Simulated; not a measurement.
**Ti3C2: substituted relatives**

An exercise on one series of results from a longer session: the logs are not shown, and one member is left open.

Method: DFT PBEsol, scalar-relativistic, plane waves, PAW.

1 further run of the same task is left out (set aside as unsound or not needed). Runs told in other sessions of the task aren't counted.

## Starting point

The structure is hexagonal, space group P6_3/mmc (No. 194). The conventional cell has a = 3.042 Å, b = 3.042 Å, c = 14.985 Å, α = 90.00°, β = 90.00°, γ = 120.00°. Ti (site symmetry 3m) is surrounded by 3 C at 2.05 Å. Ti (site symmetry -3m) has 6 C at 2.18 Å in its first shell of neighbours. Around C (site symmetry 3m) lie 6 Ti at 2.05 to 2.18 Å.

Structure file:

```cif
data_structure
_symmetry_space_group_name_H-M 'P 1'
_symmetry_Int_Tables_number 1
_cell_length_a 3.0421
_cell_length_b 3.0421
_cell_length_c 14.9846
_cell_angle_alpha 90.000
_cell_angle_beta 90.000
_cell_angle_gamma 120.000
_cell_volume 120.09
loop_
_atom_site_label
_atom_site_type_symbol
_atom_site_fract_x
_atom_site_fract_y
_atom_site_fract_z
_atom_site_occupancy
Ti1 Ti 0.33333 0.66667 0.84379 1
Ti2 Ti 0.66667 0.33333 0.34379 1
Ti3 Ti 0.66667 0.33333 0.15621 1
Ti4 Ti 0.33333 0.66667 0.65621 1
Ti5 Ti 0.00000 0.00000 0.00000 1
Ti6 Ti 0.00000 0.00000 0.50000 1
C1 C 0.66667 0.33333 0.91438 1
C2 C 0.33333 0.66667 0.41438 1
C3 C 0.66667 0.33333 0.58562 1
C4 C 0.33333 0.66667 0.08562 1
```

It goes back to an entry of the Materials Project, which need not be the stable form.

It is the result of an earlier relaxation at this level (volume 12.01 Å³/atom; gap on the mesh: none (metal)).

The first run:

input.yaml

```yaml
crystal:
  lattice:
    - [3.3218553156, 0.0, 0.0]
    - [-1.6609276578, 2.876811091, 0.0]
    - [0.0, 0.0, 16.3627106046]
  atoms:
    - { symbol: Ti, position: [0.3333333333, 0.6666666667, 0.8437914628] }
    - { symbol: Ti, position: [0.6666666667, 0.3333333333, 0.3437914628] }
    - { symbol: Ti, position: [0.6666666667, 0.3333333333, 0.1562085372] }
    - { symbol: Ti, position: [0.3333333333, 0.6666666667, 0.6562085372] }
    - { symbol: Ti, position: [0.0, 0.0, 0.0] }
    - { symbol: Ti, position: [0.0, 0.0, 0.5] }
    - { symbol: Ge, position: [0.6666666667, 0.3333333333, 0.9143810498] }
    - { symbol: Ge, position: [0.3333333333, 0.6666666667, 0.4143810498] }
    - { symbol: Ge, position: [0.6666666667, 0.3333333333, 0.5856189502] }
    - { symbol: Ge, position: [0.3333333333, 0.6666666667, 0.0856189502] }
basis:
  ecutwfc: 420
kpoints:
  mp_grid: { grid: [6, 6, 1] }
hamiltonian:
  xc: pbesol
scf:
  occupations: { method: gaussian, width: 0.1 }
output:
  forces: true
  stress: true
  eigenvalues: true
```

Run with:

```console
$ dft run input.yaml --threads 2 --pin off --max-ram 5120MiB --backend cpu --events-out ev --progress --plain --runs-dir out
```

Among the steps run: Probe: one point at the start (Ti3Ge2); Coarse relaxation (Ti3Ge2); Full relaxation (Ti3Ge2).

One of the session's tables, all rows but one given; the rest of the session is left out.

It belongs to the step «The crystals compared». Lengths are those of the vectors of the cell that was run:

```
           swap  volume (Å³/atom)  a (Å)  b (Å)   c (Å)  ΔH_f (eV/atom)
           none             12.01  3.042  3.042  14.985          -0.768
C → Pb, Ti → Zr             23.55  3.225  3.225  26.152           0.036
C → Pb, Ti → Hf             23.16  3.190  3.190  26.283           0.204
         C → Ge                 ?      ?      ?       ?               ?
```

**Question.** Estimate the row for C → Ge.

**Answer.** volume (Å³/atom): 17.59; a (Å): 3.381; b (Å): 3.381; c (Å): 17.762; ΔH_f (eV/atom): -0.091. In the column «volume (Å³/atom)» it lies between none (12.01) and C → Pb, Ti → Hf (23.16).

Lengths are those of the computed cell. Formation energies count from the elements' standard states in the same functional (gases as molecules), at zero temperature and without zero-point motion. Rows of earlier swaps come from the sessions before.

Wall-clock times with 10 atoms in the input: PBEsol single point, 1.7 s; PBEsol cell relaxation (5 runs), 27 to 94 s each. They ran on 2 threads of Arm Neoverse V2 or Intel Xeon 6975P-C (Granite Rapids). Each time covers all that its run computed. The hosts were shared, so the times are rough. The program was a development build.
